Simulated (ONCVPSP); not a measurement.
# Cm: generating and testing an ONCV potential

Aim: build the potential from the settings below, then test how well it stands in for the atom: other configurations, scattering, ghost states and the plane-wave cutoff that it needs.

Program: ONCVPSP 4.0.1. Reference atom: PBE, scalar-relativistic, spherical and spin-unpolarised. All values are calculated.

## (1) Settings

The settings as typed:

| Quantity | Value |
| --- | --- |
| element | curium (Cm, Z = 96) |
| type | optimised norm-conserving Vanderbilt (ONCV) |
| frozen core | [Xe] 4f14 5d10 |
| valence charge | 18 |
| reference configuration | 5f7 6s2 6p6 6d1 7s2 |
| partial waves | 6s+7s: rc 2.20 bohr, ncon 4, nbas 7, qcut 4.4 1/bohr, 3 projectors, debl 1.8 Ha; 6p: rc 2.20 bohr, ncon 4, nbas 7, qcut 4.9 1/bohr, 2 projectors, debl 1.7 Ha; 6d: rc 3.70 bohr, ncon 4, nbas 8, qcut 4.8 1/bohr, 2 projectors, debl 1.5 Ha; 5f: rc 1.55 bohr, ncon 4, nbas 9, qcut 12.8 1/bohr, 1 projector |
| local potential | polynomial inside 1.05 bohr (lpopt 5, dvloc0 1 Ha) |
| core correction | not asked for |

The outer shells as boxes (Hund's rule for the drawing; the calculation is spin-unpolarised):

```
[Xe] core
4f [↑↓][↑↓][↑↓][↑↓][↑↓][↑↓][↑↓]
5d [↑↓][↑↓][↑↓][↑↓][↑↓]
5f [↑ ][↑ ][↑ ][↑ ][↑ ][↑ ][↑ ]
6s [↑↓]
6p [↑↓][↑↓][↑↓]
6d [↑ ][  ][  ][  ][  ]
7s [↑↓]
```

An earlier all-electron run gives the scale for the radii.

All-electron outer shells of the reference configuration (PBE, scalar-relativistic, ld1.x):

```csv
shell,level (eV),outermost node (bohr),outermost maximum (bohr)
5d,-121.04,0.40,0.73
6s,-56.05,0.72,1.23
6p,-25.95,0.82,1.49
5f,-6.80,0.40,0.91
7s,-4.53,1.60,3.23
6d,-2.01,0.98,2.25
7p,-1.11,2.06,4.82
```

## (2) Generation

Contents of Cm.dat:

```
# ATOM AND REFERENCE CONFIGURATION
# atsym  z   nc   nv     iexc    psfile
  Cm 96.00   13    5        4      upf
#
#   n    l    f
    1    0    2.00
    2    0    2.00
    2    1    6.00
    3    0    2.00
    3    1    6.00
    3    2   10.00
    4    0    2.00
    4    1    6.00
    4    2   10.00
    4    3   14.00
    5    0    2.00
    5    1    6.00
    5    2   10.00
    5    3    7.00
    6    0    2.00
    6    1    6.00
    6    2    1.00
    7    0    2.00
#
# PSEUDOPOTENTIAL AND OPTIMIZATION
# lmax
    3
#
#   l,   rc,      ep,       ncon, nbas, qcut
    0    2.20    0.00    4    7    4.40
    1    2.20    0.00    4    7    4.90
    2    3.70    0.00    4    8    4.80
    3    1.55    0.00    4    9   12.80
#
# LOCAL POTENTIAL
# lloc, lpopt,  rc(5),   dvloc0
    4    5    1.05    1.00
#
# VANDERBILT-KLEINMAN-BYLANDER PROJECTORs
# l, nproj, debl
    0    3    1.80
    1    2    1.70
    2    2    1.50
    3    1    2.70
#
# MODEL CORE CHARGE
# icmod, fcfact, rcfact
    0    0.00    0.00
#
# LOG DERIVATIVE ANALYSIS
# epsh1, epsh2, depsh
   -4.00    5.00    0.02
#
# OUTPUT GRID
# rlmax, drl
    6.00    0.01
#
# TEST CONFIGURATIONS
# ncnf
    4
# nvcnf
#   n    l    f
    5
    5    3    7.00
    6    0    2.00
    6    1    6.00
    6    2    1.00
    7    0    1.00
#
    5
    5    3    7.00
    6    0    2.00
    6    1    6.00
    6    2    1.00
    7    0    0.00
#
    5
    5    3    7.00
    6    0    2.00
    6    1    6.00
    6    2    0.00
    7    0    0.00
#
    5
    5    3    7.00
    6    0    2.00
    6    1    6.00
    6    2    2.00
    7    0    0.00
#
```

Command:

```
$ oncvpsp.x < Cm.dat > Cm.out
```

The output, Cm.out (without the consistency checks and plot data):

```text
ONCVPSP  (Optimized Norm-Conservinng Vanderbilt PSeudopotential)
scalar-relativistic version 4.0.1

#   n    l    f        energy (Ha)
    1    0    2.00    -4.7401446E+03
    2    0    2.00    -9.0109618E+02
    2    1    6.00    -7.3588666E+02
    3    0    2.00    -2.3071916E+02
    3    1    6.00    -1.8536744E+02
    3    2   10.00    -1.4883270E+02
    4    0    2.00    -6.0355105E+01
    4    1    6.00    -4.5581797E+01
    4    2   10.00    -3.1686437E+01
    4    3   14.00    -1.7283674E+01
    5    0    2.00    -1.3756149E+01
    5    1    6.00    -9.0951791E+00
    5    2   10.00    -4.4482646E+00
    5    3    7.00    -2.4988151E-01
    6    0    2.00    -2.0598901E+00
    6    1    6.00    -9.5364642E-01
    6    2    1.00    -7.3749538E-02
    7    0    2.00    -1.6635620E-01

Reference configufation results
  iterations    31
  all-electron total energy (Ha)   -3.12256561D+04

Begin loop to  construct optimized pseudo wave functions
and semi-local pseudopoentials for all angular momenta

   Wellstate for l =  0  n =  8
     eigenvalue =   1.6336
     asymptotic potential =   2.1336
     half-point radius =  3.5370

Calculating optimized projector #   1

 for l=   0

    Fraction of norm inside rc  0.962880
    Optimizing pswf for qcut=   4.40 a_B^-1,  ecut=   9.69 Ha
    Residual kinetic energy error=  3.39D-04 Ha

    Energy error per electron        Cutoff
         Ha          eV             Ha
         0.01000     0.27211        5.51
         0.00100     0.02721        8.55
         0.00010     0.00272       21.20
         0.00001     0.00027       27.64

Calculating optimized projector #   2

 for l=   0

    Fraction of norm inside rc  0.075459
    Optimizing pswf for qcut=   4.40 a_B^-1,  ecut=   9.69 Ha
    Residual kinetic energy error=  3.74D-04 Ha

    Energy error per electron        Cutoff
         Ha          eV             Ha
         0.01000     0.27211        2.96
         0.00100     0.02721        8.44
         0.00010     0.00272       16.38
         0.00001     0.00027       32.21

Calculating optimized projector #   3

 for l=   0

    Fraction of norm inside rc  0.204251
    Optimizing pswf for qcut=   4.40 a_B^-1,  ecut=   9.69 Ha
    Residual kinetic energy error=  3.38D-03 Ha

    Energy error per electron        Cutoff
         Ha          eV             Ha
         0.01000     0.27211        8.36
         0.00100     0.02721       12.08
         0.00010     0.00272       29.19
         0.00001     0.00027       36.66

   Wellstate for l =  1  n =  8
     eigenvalue =   0.7464
     asymptotic potential =   1.2464
     half-point radius =  5.8605

Calculating optimized projector #   1

 for l=   1

    Fraction of norm inside rc  0.834951
    Optimizing pswf for qcut=   4.90 a_B^-1,  ecut=  11.98 Ha
    Residual kinetic energy error=  1.66D-04 Ha

    Energy error per electron        Cutoff
         Ha          eV             Ha
         0.01000     0.27211        4.22
         0.00100     0.02721        9.44
         0.00010     0.00272       15.82
         0.00001     0.00027       30.48

Calculating optimized projector #   2

 for l=   1

    Fraction of norm inside rc  0.072752
    Optimizing pswf for qcut=   4.90 a_B^-1,  ecut=  11.98 Ha
    Residual kinetic energy error=  2.58D-04 Ha

    Energy error per electron        Cutoff
         Ha          eV             Ha
         0.01000     0.27211        4.07
         0.00100     0.02721        9.80
         0.00010     0.00272       15.54
         0.00001     0.00027       35.35

   Wellstate for l =  2  n =  9
     eigenvalue =   1.4263
     asymptotic potential =   1.9263
     half-point radius =  7.0546

Calculating optimized projector #   1

 for l=   2

    Fraction of norm inside rc  0.706959
    Optimizing pswf for qcut=   4.80 a_B^-1,  ecut=  11.54 Ha
    Residual kinetic energy error=  1.38D-09 Ha

    Energy error per electron        Cutoff
         Ha          eV             Ha
         0.01000     0.27211        4.03
         0.00100     0.02721        5.70
         0.00010     0.00272        7.11
         0.00001     0.00027        8.31

Calculating optimized projector #   2

 for l=   2

    Fraction of norm inside rc  0.236154
    Optimizing pswf for qcut=   4.80 a_B^-1,  ecut=  11.54 Ha
    Residual kinetic energy error=  1.54D-08 Ha

    Energy error per electron        Cutoff
         Ha          eV             Ha
         0.01000     0.27211        4.98
         0.00100     0.02721        6.60
         0.00010     0.00272        7.95
         0.00001     0.00027        9.04

Calculating optimized projector #   1

 for l=   3

    Fraction of norm inside rc  0.773515
    Optimizing pswf for qcut=  12.80 a_B^-1,  ecut=  81.92 Ha
    Residual kinetic energy error=  2.44D-08 Ha

    Energy error per electron        Cutoff
         Ha          eV             Ha
         0.01000     0.27211       46.48
         0.00100     0.02721       55.71
         0.00010     0.00272       63.41
         0.00001     0.00027       69.42

Construct Vanderbilt / Kleinmman-Bylander projectors

B matrix Hermiticity error, ll=   0
   1   2    2.1024E-04
   1   3   -6.0953E-04
   2   3    1.0987E-04

  Orthonormal projector coefficients  2.2972E+01  5.4485E+00  1.0495E+00

B matrix Hermiticity error, ll=   1
   1   2   -1.6774E-04

  Orthonormal projector coefficients  1.2357E+01  1.1632E+00

B matrix Hermiticity error, ll=   2
   1   2    5.9845E-05

  Orthonormal projector coefficients  7.0720E+00  4.7468E-01

Pseudoatom total energy  -96.132559

Diagnostic tests using Vanderbilt-Kleinman-Bylander pseudopotentials
  1 or more projectors used as specified by nproj input data

   l    rcore       rmatch      e in        delta e   norm test  slope test

   0   2.2076235   2.2746517  -2.0598901   0.0000016   1.0001813   1.0001718
   0   2.2076235   2.2746517  -0.1663562   0.0000017   1.0000306   1.0000249
   0   2.2076235   2.2746517   1.6336438   0.0000225   1.0002432   1.0002432

   1   2.2076235   2.2746517  -0.9536464  -0.0000005   1.0001383   1.0001462
   1   2.2076235   2.2746517   0.7463536   0.0000146   1.0002449   1.0002449

   2   3.7149189   3.8277119  -0.0737495  -0.0000001   1.0000174   1.0000192
   2   3.7149189   3.8277119   1.4262505   0.0000024   1.0001277   1.0001277

   3   1.5511155   1.5982108  -0.2498815   0.0000025   1.0000027   1.0000018

 Testing for bound ghosts
   n   l    E NL Schr. Eq   E Basis Diag.   E Cutoff

       0                       -4.969451     54.38  WARNING - GHOST(-)
   1   0       -2.059888       -2.059887     54.38
   2   0       -0.166354       -0.145013     54.38

       1                       -2.323387     45.84  WARNING - GHOST(-)
   2   1       -0.953647       -0.953633     45.84

   3   2       -0.073750       -0.073425     24.97

   4   3       -0.249879       -0.248480    161.69

 Testing for highly-localized positive-energy ghosts
       l    <radius>/rc     E Basis Diag.   E Cutoff

       2        0.215094        2.011410     24.97  WARNING - GHOST(+)

Test configuration 0

   n   l     f        eae           eps        diff
   1   0  2.0000-4740.14456048
   2   0  2.0000 -901.09617575
   2   1  6.0000 -735.88666350
   3   0  2.0000 -230.71916130
   3   1  6.0000 -185.36743884
   3   2 10.0000 -148.83270103
   4   0  2.0000  -60.35510509
   4   1  6.0000  -45.58179679
   4   2 10.0000  -31.68643659
   4   3 14.0000  -17.28367390
   5   0  2.0000  -13.75614870
   5   1  6.0000   -9.09517914
   5   2 10.0000   -4.44826456
   5   3  7.0000   -0.24988151   -0.24987899    2.52D-06
   6   0  2.0000   -2.05989006   -2.05988847    1.59D-06
   6   1  6.0000   -0.95364642   -0.95364689   -4.68D-07
   6   2  1.0000   -0.07374954   -0.07374963   -9.24D-08
   7   0  2.0000   -0.16635620   -0.16635447    1.73D-06

    Total energies and differences
      AE_ref= -3.12256561D+04  AE_tst= -3.12256561D+04  dif=  0.00D+00
      PS_ref= -9.61325585D+01  PS_tst= -9.61325585D+01  dif= -7.25D-13
      PSP excitation error=  7.25D-13

Test configuration 1

   n   l     f        eae           eps        diff
   1   0  2.0000-4740.38169311
   2   0  2.0000 -901.33230017
   2   1  6.0000 -736.12279464
   3   0  2.0000 -230.95495246
   3   1  6.0000 -185.60323064
   3   2 10.0000 -149.06846491
   4   0  2.0000  -60.59098764
   4   1  6.0000  -45.81767896
   4   2 10.0000  -31.92229946
   4   3 14.0000  -17.51950372
   5   0  2.0000  -13.99198447
   5   1  6.0000   -9.33104959
   5   2 10.0000   -4.68413929
   5   3  7.0000   -0.48560175   -0.48618723   -5.85D-04
   6   0  2.0000   -2.29636862   -2.29670314   -3.35D-04
   6   1  6.0000   -1.18986085   -1.18971093    1.50D-04
   6   2  1.0000   -0.28776700   -0.28760590    1.61D-04
   7   0  1.0000   -0.36333840   -0.36337483   -3.64D-05

    Total energies and differences
      AE_ref= -3.12256561D+04  AE_tst= -3.12253936D+04  dif=  2.62D-01
      PS_ref= -9.61325585D+01  PS_tst= -9.58699238D+01  dif=  2.63D-01
      PSP excitation error= -1.74D-04

Test configuration 2

   n   l     f        eae           eps        diff
   1   0  2.0000-4740.65808961
   2   0  2.0000 -901.60723908
   2   1  6.0000 -736.39774501
   3   0  2.0000 -231.22917734
   3   1  6.0000 -185.87745222
   3   2 10.0000 -149.34267322
   4   0  2.0000  -60.86531688
   4   1  6.0000  -46.09200579
   4   2 10.0000  -32.19659781
   4   3 14.0000  -17.79373307
   5   0  2.0000  -14.26617465
   5   1  6.0000   -9.60530148
   5   2 10.0000   -4.95844782
   5   3  7.0000   -0.75912381   -0.76052543   -1.40D-03
   6   0  2.0000   -2.57127841   -2.57196116   -6.83D-04
   6   1  6.0000   -1.46269050   -1.46232605    3.64D-04
   6   2  1.0000   -0.53375787   -0.53331946    4.38D-04

    Total energies and differences
      AE_ref= -3.12256561D+04  AE_tst= -3.12249220D+04  dif=  7.34D-01
      PS_ref= -9.61325585D+01  PS_tst= -9.53980436D+01  dif=  7.35D-01
      PSP excitation error= -4.89D-04

Test configuration 3

psatom: WARNING lschvkbb convergence error n,l,iter=   3   2   3
ea(ii),et,emin,emax -7.374963E-02 -8.112459E-02 -8.112459E-02 -8.112459E-02
run_config: WARNING for fully non-local PS atom, stg. 1
 WARNING no output for configuration 4

Test configuration 4

   n   l     f        eae           eps        diff
   1   0  2.0000-4740.33953603
   2   0  2.0000 -901.28828756
   2   1  6.0000 -736.07876369
   3   0  2.0000 -230.91172891
   3   1  6.0000 -185.56002241
   3   2 10.0000 -149.02505764
   4   0  2.0000  -60.54786071
   4   1  6.0000  -45.77451576
   4   2 10.0000  -31.87908349
   4   3 14.0000  -17.47637652
   5   0  2.0000  -13.94859656
   5   1  6.0000   -9.28738465
   5   2 10.0000   -4.63967623
   5   3  7.0000   -0.44107210   -0.44348382   -2.41D-03
   6   0  2.0000   -2.24990710   -2.25251230   -2.61D-03
   6   1  6.0000   -1.14722214   -1.14713094    9.12D-05
   6   2  2.0000   -0.25982150   -0.25940272    4.19D-04

    Total energies and differences
      AE_ref= -3.12256561D+04  AE_tst= -3.12253144D+04  dif=  3.42D-01
      PS_ref= -9.61325585D+01  PS_tst= -9.57900886D+01  dif=  3.42D-01
      PSP excitation error= -8.20D-04
```

It took 5.4 s on 1 thread, shared host.

Partial waves on a coarse radial grid (AE all-electron, PS pseudo):

| r (bohr) | 5f AE | 5f PS |
| --- | --- | --- |
| 0.185 | -0.4742 | 0.0158 |
| 0.370 | -0.1178 | 0.1848 |
| 0.555 | 0.5414 | 0.5651 |
| 0.740 | 0.8909 | 0.9103 |
| 0.925 | 0.9715 | 1.0127 |
| 1.110 | 0.9172 | 0.9360 |
| 1.295 | 0.8127 | 0.8150 |
| 1.480 | 0.6979 | 0.6979 |
| 1.665 | 0.5898 | 0.5898 |
| 1.850 | 0.4944 | 0.4944 |
| 2.035 | 0.4131 | 0.4131 |
| 2.220 | 0.3449 | 0.3449 |
| 2.405 | 0.2882 | 0.2882 |
| 2.590 | 0.2414 | 0.2414 |
| 2.775 | 0.2028 | 0.2028 |
| 2.960 | 0.1709 | 0.1709 |
| 3.145 | 0.1444 | 0.1444 |
| 3.330 | 0.1224 | 0.1224 |
| 3.515 | 0.1041 | 0.1041 |
| 3.700 | 0.0886 | 0.0886 |
| 3.885 | 0.0757 | 0.0757 |
| 4.070 | 0.0647 | 0.0647 |
| 4.255 | 0.0554 | 0.0554 |
| 4.440 | 0.0475 | 0.0475 |
| 4.625 | 0.0408 | 0.0408 |
| 4.810 | 0.0350 | 0.0350 |

## (3) The configuration tests of the same run

1 test gave no usable energy difference (5f7 6s2 6p6 6d0 7s0).

Excitation and ionisation energies from 5f7 6s2 6p6 6d1 7s2, with the error of the potential.

| valence configuration | charge | ΔE all-electron (eV) | error AE − PS (meV) |
| --- | --- | --- | --- |
| 5f7 6s2 6p6 6d1 7s1 | +1 | 7.142 | -4.7 |
| 5f7 6s2 6p6 6d1 7s0 | +2 | 19.974 | -13 |
| 5f7 6s2 6p6 6d2 7s0 | +1 | 9.297 | -22 |

## (4) Scattering by logarithmic derivatives

Taken from the files of the generation run. The phase is arctan(r·R′/R) of the radial function R, unwrapped, with energies in Ha. A pole is an energy at which the radial function vanishes at the test radius. The pseudo phase is shifted by a multiple of π to meet the all-electron one at the reference energy. Levels narrower than the energy grid can be missing from the poles. Where the grid stepped over a known ghost or core level, its pole and its step of π were put in at the level's energy. The last column is the largest difference on the grid between −0.5 and +0.5 Ha.

| channel | radius (bohr) | reference (Ha) | poles AE | poles PS | window around the reference with phases within 0.05 rad (Ha) | largest difference near zero (rad) |
| --- | --- | --- | --- | --- | --- | --- |
| s | 2.23 | -0.17 | -1.85, 3.73 | -1.85, 3.73 | the whole range | 0.000 |
| p | 2.23 | -0.95 | -0.38 | -2.32, -0.38 | above -2.3 | 0.000 |
| d | 3.76 | -0.07 | 0.10, 1.74, 4.39 | 0.10, 1.74, 4.41 | below 2.7 | 0.000 |
| f | 1.57 | -0.25 | 0.62 | 0.63 | below 2.9 | 0.001 |

Phases (rad) along the scan:

| E (Ha) | f AE | f PS | s AE | s PS |
| --- | --- | --- | --- | --- |
| -3.98 | 1.270 | 1.270 | 1.329 | 1.329 |
| -3.50 | 1.239 | 1.240 | 1.286 | 1.287 |
| -3.02 | 1.198 | 1.198 | 1.202 | 1.202 |
| -2.54 | 1.137 | 1.138 | 0.863 | 0.863 |
| -2.06 | 1.037 | 1.038 | -1.358 | -1.358 |
| -1.58 | 0.840 | 0.842 | -1.686 | -1.686 |
| -1.10 | 0.333 | 0.336 | -1.810 | -1.810 |
| -0.62 | -0.693 | -0.693 | -1.940 | -1.940 |
| -0.14 | -1.265 | -1.265 | -2.176 | -2.176 |
| 0.34 | -1.491 | -1.490 | -2.813 | -2.813 |
| 0.82 | -1.617 | -1.615 | -3.863 | -3.863 |
| 1.30 | -1.711 | -1.706 | -4.312 | -4.312 |
| 1.78 | -1.801 | -1.792 | -4.486 | -4.486 |
| 2.26 | -1.907 | -1.889 | -4.576 | -4.576 |
| 2.74 | -2.058 | -2.022 | -4.634 | -4.634 |
| 3.22 | -2.321 | -2.238 | -4.676 | -4.676 |
| 3.70 | -2.832 | -2.640 | -4.711 | -4.711 |
| 4.18 | -3.546 | -3.294 | -4.743 | -4.742 |
| 4.66 | -4.021 | -3.858 | -4.775 | -4.775 |

## (5) Plane-wave cutoff and ghosts

From the same output: the cutoffs (Ha) at which the residual kinetic energy of the hardest occupied pseudo-wave falls to 1 and 0.1 mHa per electron are 56 Ha and 63 Ha.

The program's own ghost test: GHOST(-) flagged for s at -135.2 eV, p at -63.2 eV; GHOST(+) flagged for d at 54.7 eV.

Cutoff (Ha) at which the first wave of each channel reaches a given error (Ha per electron):

| error | s | p | d | f |
| --- | --- | --- | --- | --- |
| 1.0e-02 | 5.5 | 4.2 | 4.0 | 46.5 |
| 3.2e-03 | 7.2 | 6.9 | 4.9 | 51.5 |
| 1.0e-03 | 8.6 | 9.4 | 5.7 | 55.7 |
| 3.2e-04 | 9.9 | 11.2 | 6.5 | 59.8 |
| 1.0e-04 | 21.2 | 15.8 | 7.1 | 63.4 |
| 3.2e-05 | 24.9 | 27.0 | 7.8 | 66.5 |
| 1.0e-05 | 27.6 | 30.5 | 8.3 | 69.4 |

## (6) What came out

```
                                                quantity                                               value
  cutoffs for 1 and 0.1 mHa per electron, occupied waves                                     56 Ha and 63 Ha
                                            bound ghosts                     s at -135.23 eV, p at -63.22 eV
                                          GHOST(+) flags                                          d at 55 eV
                            largest test error (AE − PS)  -22 meV, for 5f7 6s2 6p6 6d2 7s0 (1 test unsolved)
largest phase difference near zero energy, channels read                                           0.001 rad
```

A bound ghost (s, p) makes it unfit for use: electrons can fall into a state that the atom doesn't have. The worst unpolarised test, 5f7 6s2 6p6 6d2 7s0, is off by 22 meV on 9.3 eV; by total energies transferability rates as good where solved. Atomic tests can pass in spite of a ghost, since they solve only for the levels asked. Of the tests 1 gave no usable energy difference, which is a warning in itself. By its cutoff, 56 Ha for the looser tolerance, it is hard. At the looser tolerance the 5f wave is the slowest; 6p needs 9 Ha. Near zero energy the phases of the channels with partial waves agree within 0.001 rad. The pseudo curves have a pole with no partner nearby in the atom's: p at -2.32 Ha. The program also flags highly localised states, GHOST(+) (d). These are tests on the free atom; a crystal test is still owed.
